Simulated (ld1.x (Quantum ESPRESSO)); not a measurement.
# A TM potential for S, from input to tests

Aim: build the potential from the settings below, then test how well it stands in for the atom: other configurations, scattering, ghost states and the plane-wave cutoff that it needs.

Method: ld1.x (Quantum ESPRESSO) 7.5, PBE, scalar-relativistic.

## (1) Starting point

Typed settings, in words:

```json
{
  "element": "sulfur (S, Z = 16)",
  "type": "norm-conserving Troullier–Martins (Kleinman–Bylander form)",
  "frozen core": "[Ne]",
  "valence charge": "6",
  "reference configuration": "3s2 3p4",
  "partial waves": "3s (bound): rc 1.00 bohr; 3p (bound): rc 1.10 bohr; 3d channel at 0.3 Ry: rc 1.00 bohr",
  "local potential": "all-electron potential smoothed inside 0.80 bohr (lloc = -1)",
  "core correction": "a·sin(br)/r model core, default radius (core density twice the valence density)"
}
```

## (2) The generation run

Input file S.in:

```
 &input
   title='S', zed=16., rel=1, dft='PBE', iswitch=3,
   config='[Ne] 3s2 3p4 3d-2',
   nld=3, rlderiv=1.20, eminld=-3.0, emaxld=5.0, deld=0.02
 /
 &inputp
   pseudotype=2, tm=.true., lloc=-1, rcloc=0.80,
   nlcc=.true.,
   file_pseudopw='S.UPF', file_wfcaegen='ae.wfc', file_wfcncgen='nc.wfc', file_beta='beta', file_chi='chi'
 /
3
3S  1  0   2.00   0.00  1.00  1.00  0.0
3P  2  1   4.00   0.00  1.10  1.10  0.0
3D  3  2  -2.00   0.30  1.00  1.00  0.0
 &test
   configts(1)='3s2 3p4'
 /
```

Command:

```console
ld1.x < S.in > S.out
```

What the program wrote to S.out (without the banner and most projector matrices):

```text
     Program LD1 v.7.5
     --------------------------- All-electron run ----------------------------

     S
     scalar relativistic calculation

     atomic number is 16.00
     dft =PBE   lsd =0 sic =0 latt =0  beta=0.20 tr2=1.0E-14
     Exchange-correlation= PBE
                           (   1   4   3   4   0   0   0)
     mesh =1151 r(mesh) =  99.72449 a.u. xmin = -7.00 dx = 0.01250
     1 Ry =  13.60569312 eV, c = 137.03599908

     n l     nl                  e(Ry)          e(Ha)          e(eV)
     1 0     1S 1( 2.00)      -176.8331       -88.4165     -2405.9365
     2 0     2S 1( 2.00)       -15.5603        -7.7802      -211.7088
     2 1     2P 1( 6.00)       -11.5030        -5.7515      -156.5061
     3 0     3S 1( 2.00)        -1.2683        -0.6342       -17.2564
     3 1     3P 1( 4.00)        -0.5151        -0.2576        -7.0088

     final scf error:  6.2E-15 reached in  25 iterations

     Etot =    -798.093270 Ry,    -399.046635 Ha,  -10858.612115 eV

     Ekin =     801.127734 Ry,     400.563867 Ha,   10899.898095 eV
     Encl =   -1902.852675 Ry,    -951.426337 Ha,  -25889.629551 eV
     Eh   =     354.564312 Ry,     177.282156 Ha,    4824.093217 eV
     Exc  =     -50.932640 Ry,     -25.466320 Ha,    -692.973876 eV

     normalization and overlap integrals

     s(1S/1S) =  1.000000  <r> =   0.0969  <r2> =    0.0126  r(max) =   0.0633
     s(2S/2S) =  1.000000  <r> =   0.4790  <r2> =    0.2731  r(max) =   0.3877
     s(2P/2P) =  1.000000  <r> =   0.4425  <r2> =    0.2449  r(max) =   0.3254
     s(3S/3S) =  1.000000  <r> =   1.6944  <r2> =    3.3424  r(max) =   1.4048
     s(3P/3P) =  1.000000  <r> =   2.0716  <r2> =    5.1763  r(max) =   1.6119

     ------------------------ End of All-electron run ------------------------

     --------------------- Generating NC pseudopotential ---------------------

      Generating local potential from pseudized AE potential:
      Matching radius rcloc =   0.8000

      Local pseudo, rcloc= 0.800 Estimated cut-off energy=    37.51 Ry

      Computing core charge for nlcc:

       r > 0.87 : true rho core
       r < 0.87 : rho core = a sin(br)/r    a=   5.88  b=   3.09

      Integrated core pseudo-charge :   2.14

      Wfc   3S  rcut= 1.002  Using Troullier-Martins method

      Wfc   3P  rcut= 1.108  Using Troullier-Martins method

      Wfc   3D  rcut= 1.002  Using Troullier-Martins method

     ------------------- End of pseudopotential generation -------------------

     [... the all-electron block is printed once more ...]


     Computing logarithmic derivative in   1.20163
     Computing logarithmic derivative in   1.20163
     Computing the partial wave expansion
     R is outside the sphere for l=    0 j= 0.00
     R is outside the sphere for l=    1 j= 0.00
     R is outside the sphere for l=    2 j= 0.00

     ---------------------- Testing the pseudopotential ----------------------

     S
     scalar relativistic calculation

     atomic number is 16.00   valence charge is  6.00
     dft =PBE   lsd =0 sic =0 latt =0  beta=0.20 tr2=1.0E-14
     mesh =1151 r(mesh) =  99.72449 xmin = -7.00 dx = 0.01250

     n l     nl             e AE (Ry)        e PS (Ry)    De AE-PS (Ry)
     1 0     3S   1( 2.00)       -1.26832       -1.26830       -0.00002
     2 1     3P   1( 4.00)       -0.51514       -0.51511       -0.00002

     eps = 2.1E-15  iter =  8

     Etot =    -798.093270 Ry,    -399.046635 Ha,  -10858.612115 eV
     Etotps =   -23.310934 Ry,     -11.655467 Ha,    -317.161410 eV

     Ekin =       7.848149 Ry,       3.924074 Ha,     106.779501 eV
     Encl =     -45.336883 Ry,     -22.668441 Ha,    -616.839712 eV
     Ehrt =      16.792550 Ry,       8.396275 Ha,     228.474288 eV
     Ecxc =      -7.615001 Ry,      -3.807500 Ha,    -103.607366 eV
     (Ecc =      -3.030040 Ry,      -1.515020 Ha,     -41.225800 eV)
     Epseu=       5.000251 Ry,       2.500125 Ha,      68.031880 eV

     ---------------------- End of pseudopotential test ----------------------
```

It took 1.6 s on 1 thread of Neoverse-V1, shared host. (Generation and the later configuration tests together.)

All-electron and pseudo partial waves u(r) = r·R(r), from the program's wave files:

```csv
r (bohr),3s AE,3s PS
0.055,0.2158,0.0621
0.110,0.0710,0.1202
0.165,-0.1336,0.1705
0.220,-0.2941,0.2104
0.275,-0.3840,0.2383
0.330,-0.4068,0.2548
0.385,-0.3759,0.2622
0.440,-0.3067,0.2643
0.495,-0.2125,0.2654
0.550,-0.1042,0.2697
0.605,0.0099,0.2810
0.660,0.1237,0.3024
0.715,0.2330,0.3366
0.770,0.3349,0.3847
0.825,0.4277,0.4456
0.880,0.5105,0.5143
0.935,0.5831,0.5834
0.990,0.6457,0.6457
1.045,0.6986,0.6986
1.100,0.7421,0.7421
1.155,0.7769,0.7769
1.210,0.8035,0.8035
1.265,0.8225,0.8225
1.320,0.8348,0.8348
1.375,0.8410,0.8410
1.430,0.8419,0.8419
```

## (3) Configuration tests

Input file S.test.in:

```
 &input
   title='S', zed=16., rel=1, dft='PBE', iswitch=2,
   config='[Ne] 3s2 3p4 3d-2'
 /
 &test
   file_pseudo='S.UPF', nconf=8,
   configts(1)='3s2 3p4',
   configts(2)='3s2 3p3',
   configts(3)='3s2 3p2',
   configts(4)='3s2 3p1',
   configts(5)='3s2 3p3.5',
   configts(6)='3s1 3p4',
   configts(7)='3s2 3p4.3',
   configts(8)='3s2 3p0'
 /
```

Command:

```console
ld1.x < S.test.in > S.test.out
```

S.test.out, the pseudopotential blocks, each with the warnings that came before it:

```text
     ---------------------- Testing the pseudopotential ----------------------

     S
     scalar relativistic calculation

     atomic number is 16.00   valence charge is  6.00
     dft =PBE   lsd =0 sic =0 latt =0  beta=0.20 tr2=1.0E-14
     mesh =1151 r(mesh) =  99.72449 xmin = -7.00 dx = 0.01250

     n l     nl             e AE (Ry)        e PS (Ry)    De AE-PS (Ry)
     1 0     3S   1( 2.00)       -1.26832       -1.26830       -0.00002
     2 1     3P   1( 4.00)       -0.51514       -0.51511       -0.00002

     eps = 6.8E-16  iter =  8

     Etot =    -798.093271 Ry,    -399.046635 Ha,  -10858.612127 eV
     Etotps =   -23.310933 Ry,     -11.655467 Ha,    -317.161407 eV

     Ekin =       7.848149 Ry,       3.924074 Ha,     106.779505 eV
     Encl =     -45.336883 Ry,     -22.668442 Ha,    -616.839724 eV
     Ehrt =      16.792550 Ry,       8.396275 Ha,     228.474287 eV
     Ecxc =      -7.615001 Ry,      -3.807500 Ha,    -103.607366 eV
     (Ecc =      -3.030040 Ry,      -1.515020 Ha,     -41.225800 eV)
     Epseu=       5.000252 Ry,       2.500126 Ha,      68.031891 eV

     ---------------------- End of pseudopotential test ----------------------

     ---------------------- Testing the pseudopotential ----------------------

     S
     [...]
     n l     nl             e AE (Ry)        e PS (Ry)    De AE-PS (Ry)
     1 0     3S   1( 2.00)       -2.03078       -2.03763        0.00686  !
     2 1     3P   1( 3.00)       -1.23448       -1.24199        0.00751  !

     eps = 3.2E-15  iter = 15

     Etot =    -797.228269 Ry,    -398.614134 Ha,  -10846.843171 eV
     Etotps =   -22.440414 Ry,     -11.220207 Ha,    -305.317393 eV
     dEtot_ae =       0.865002 Ry
     dEtot_ps =       0.870519 Ry,   Delta E=      -0.005517 Ry

     [...]
     ---------------------- End of pseudopotential test ----------------------

     BEWARE! Errors in PS-KS equations
     Warning: n=1, l=0 expected 0 nodes, found 1
     Warning: n=2, l=1 expected 0 nodes, found 1
     ---------------------- Testing the pseudopotential ----------------------

     S
     [...]
     n l     nl             e AE (Ry)        e PS (Ry)    De AE-PS (Ry)
     1 0     3S   1( 2.00)       -2.89551       -3.06628        0.17077  !
     2 1     3P   1( 2.00)       -2.05644       -0.62425       -1.43219  !

     eps = 2.3E-20  iter = 22

     Etot =    -795.590456 Ry,    -397.795228 Ha,  -10824.559602 eV
     Etotps =   -10.411098 Ry,      -5.205549 Ha,    -141.650207 eV
     dEtot_ae =       2.502814 Ry
     dEtot_ps =      12.899835 Ry,   Delta E=     -10.397021 Ry

     [...]
     ---------------------- End of pseudopotential test ----------------------

     BEWARE! Errors in PS-KS equations
     ---------------------- Testing the pseudopotential ----------------------

     S
     [...]
     n l     nl             e AE (Ry)        e PS (Ry)    De AE-PS (Ry)
     1 0     3S   1( 2.00)       -3.83970       -4.30344        0.46374  !
     2 1     3P   1( 1.00)       -2.96012       -2.93391       -0.02621  !

     eps = 4.6E-15  iter = 22

     Etot =    -793.088429 Ry,    -396.544214 Ha,  -10790.517782 eV
     Etotps =   -14.570836 Ry,      -7.285418 Ha,    -198.246326 eV
     dEtot_ae =       5.004842 Ry
     dEtot_ps =       8.740097 Ry,   Delta E=      -3.735255 Ry

     [...]
     ---------------------- End of pseudopotential test ----------------------

     ---------------------- Testing the pseudopotential ----------------------

     S
     [...]
     n l     nl             e AE (Ry)        e PS (Ry)    De AE-PS (Ry)
     1 0     3S   1( 2.00)       -1.63479       -1.64102        0.00623  !
     2 1     3P   1( 3.50)       -0.86020       -0.86526        0.00506  !

     eps = 7.3E-15  iter = 14

     Etot =    -797.750778 Ry,    -398.875389 Ha,  -10853.952278 eV
     Etotps =   -22.966096 Ry,     -11.483048 Ha,    -312.469658 eV
     dEtot_ae =       0.342493 Ry
     dEtot_ps =       0.344837 Ry,   Delta E=      -0.002345 Ry

     [...]
     ---------------------- End of pseudopotential test ----------------------

     ---------------------- Testing the pseudopotential ----------------------

     S
     [...]
     n l     nl             e AE (Ry)        e PS (Ry)    De AE-PS (Ry)
     1 0     3S   1( 1.00)       -2.07941       -2.07845       -0.00097
     2 1     3P   1( 4.00)       -1.27665       -1.27938        0.00273

     eps = 3.2E-15  iter =  9

     Etot =    -796.428698 Ry,    -398.214349 Ha,  -10835.964466 eV
     Etotps =   -21.643015 Ry,     -10.821508 Ha,    -294.468224 eV
     dEtot_ae =       1.664572 Ry
     dEtot_ps =       1.667918 Ry,   Delta E=      -0.003346 Ry

     [...]
     ---------------------- End of pseudopotential test ----------------------

     Warning: convergence not achieved
     ---------------------- Testing the pseudopotential ----------------------

     S
     [...]
     n l     nl             e AE (Ry)        e PS (Ry)    De AE-PS (Ry)
     1 0     3S   1( 2.00)       -1.06534       -1.06606        0.00073
     2 1     3P   1( 4.30)       -0.32453       -0.32484        0.00031

     eps = 1.3E-03  iter =201

     Etot =    -798.218869 Ry,    -399.109435 Ha,  -10860.320983 eV
     Etotps =   -23.463805 Ry,     -11.731902 Ha,    -319.241324 eV
     dEtot_ae =      -0.125599 Ry
     dEtot_ps =      -0.152871 Ry,   Delta E=       0.027273 Ry

     [...]
     ---------------------- End of pseudopotential test ----------------------

     BEWARE! Errors in PS-KS equations
     ---------------------- Testing the pseudopotential ----------------------

     S
     [...]
     n l     nl             e AE (Ry)        e PS (Ry)    De AE-PS (Ry)
     1 0     3S   1( 2.00)       -4.84547       -4.84547        0.00000
     2 1     3P   1( 0.00)       -3.92855       -3.92855        0.00000

     eps = 5.5E-29  iter =  3

     Etot =    -789.648916 Ry,    -394.824458 Ha,  -10743.720824 eV
     Etotps =   -12.720976 Ry,      -6.360488 Ha,    -173.077697 eV
     dEtot_ae =       8.444355 Ry
     dEtot_ps =      10.589957 Ry,   Delta E=      -2.145602 Ry

     [...]
     ---------------------- End of pseudopotential test ----------------------
```

4 tests gave no usable energy difference (3s2 3p2; 3s2 3p1; 3s2 3p4.3; 3s2 3p0).

The tests as a table, with energies relative to 3s2 3p4.

```tsv
valence configuration	charge	ΔE all-electron (eV)	error AE − PS (meV)
3s2 3p3	+1	11.769	-75
3s2 3p3.5	+0.5	4.660	-32
3s1 3p4	+1	22.648	-46
```

## (4) Does it scatter like the atom?

Taken from the files of the generation run. The phase is arctan(r·u′/u) with u = r·R, unwrapped, with energies in Ry. A pole is an energy at which the radial function vanishes at the test radius. The pseudo phase is shifted by a multiple of π to meet the all-electron one at the reference energy. Levels narrower than the energy grid can be missing from the poles. The last column is the largest difference on the grid between −1 and +1 Ry.

```tsv
channel	radius (bohr)	reference (Ry)	poles AE	poles PS	window around the reference with phases within 0.05 rad (Ry)	largest difference near zero (rad)
s	1.20	-1.27	none	-1.37	-1.3 to -0.4	0.155
p	1.20	-0.52	none	none	below 1.1	0.031
d	1.20	0.30	none	none	the whole range	0.000
```

Phases (rad) along the scan:

```csv
E (Ry),s AE,s PS,d AE,d PS
-3.00,0.929,4.033,1.139,1.139
-2.52,0.862,3.969,1.113,1.113
-2.04,0.778,3.893,1.082,1.082
-1.56,0.675,3.800,1.045,1.045
-1.08,0.544,0.550,1.000,1.000
-0.60,0.380,0.414,0.945,0.945
-0.12,0.181,0.254,0.876,0.876
0.36,-0.045,0.072,0.787,0.787
0.84,-0.279,-0.124,0.670,0.670
1.32,-0.498,-0.319,0.514,0.515
1.80,-0.686,-0.499,0.310,0.310
2.28,-0.840,-0.658,0.052,0.053
2.76,-0.962,-0.792,-0.237,-0.236
3.24,-1.059,-0.903,-0.516,-0.515
3.72,-1.137,-0.994,-0.751,-0.749
4.20,-1.200,-1.069,-0.933,-0.930
4.68,-1.252,-1.132,-1.070,-1.068
```

## (5) Cutoff and ghost test in a Bessel basis

A separate test, outside the generator: the pseudo-atom's Hamiltonian at the reference potential is diagonalised in spherical Bessel functions j_l(qr) that vanish at 20 bohr, with q² up to the cutoff.

All-electron valence levels (Ry): 3s -1.2683, 3p -0.5151. The lowest levels of each channel (Ry) by cutoff; the last column sums, over occupied levels, occupation times the distance from the level at 400 Ry. A positive value at high cutoff is not a bound level.

```csv
cutoff (Ry),s #1,s #2,p #1,d #1,f #1,Σ f·Δε (mRy)
8,-1.0519,-0.0153,-0.4658,0.0706,0.1174,629.6
15,-1.1852,-0.0213,-0.4742,0.0705,0.1174,329.3
25,-1.2541,-0.0243,-0.4766,0.0704,0.1174,182.1
40,-1.2677,-0.0249,-0.4782,0.0703,0.1174,148.4
55,-1.2681,-0.3954,-0.4903,0.0703,0.1174,99.4
80,-1.2812,-1.2568,-0.5111,0.0702,0.1174,38.7
100,-1.3588,-1.2646,-0.5145,0.0702,0.1174,9.3
110,-1.3613,-1.2649,-0.5146,0.0702,0.1174,8.3
160,-1.3621,-1.2672,-0.5150,0.0702,0.1174,2.5
230,-1.3665,-1.2678,-0.5150,0.0702,0.1174,1.0
260,-1.3671,-1.2679,-0.5150,0.0702,0.1174,0.8
350,-1.3685,-1.2681,-0.5151,0.0702,0.1174,0.1
400,-1.3687,-1.2682,-0.5151,0.0702,0.1174,0.0
```

The sum stays within 10 mRy from 100 Ry and within 1 mRy from 260 Ry. The sum leaves out empty levels, which can need more. Ghost test: ghost state, bound below the all-electron valence or empty levels of the same l: s at -18.6 eV.

## (6) Results

| quantity | value |
| --- | --- |
| cutoffs for 10 and 1 mRy, occupied levels | 100 Ry and 260 Ry |
| bound ghosts | s at -18.62 eV |
| largest test error (AE − PS) | -75 meV, for 3s2 3p3 (4 tests unsolved) |
| largest phase difference near zero energy, channels read | 0.155 rad |

In words: It has a bound ghost (s), a state that the atom doesn't have, and that rules the file out. The worst unpolarised test, 3s2 3p3, is off by 75 meV on 11.8 eV; by total energies transferability rates as fair where solved. Of the tests 4 gave no usable energy difference, which is a warning in itself. The potential is hard: the looser tolerance needs 100 Ry. The tighter tolerance needs 260 Ry, and converged work needs a cutoff nearer that. The slowest occupied level is 3s: taken alone it needs 180 Ry to come within 1 mRy, against 100 Ry for 3p. Of the channels read, s scatters worst near zero energy, by up to 0.16 rad. The pseudo curves have a pole with no partner nearby in the atom's: s at -1.37 Ry. These are tests on the free atom; a crystal test is still owed.
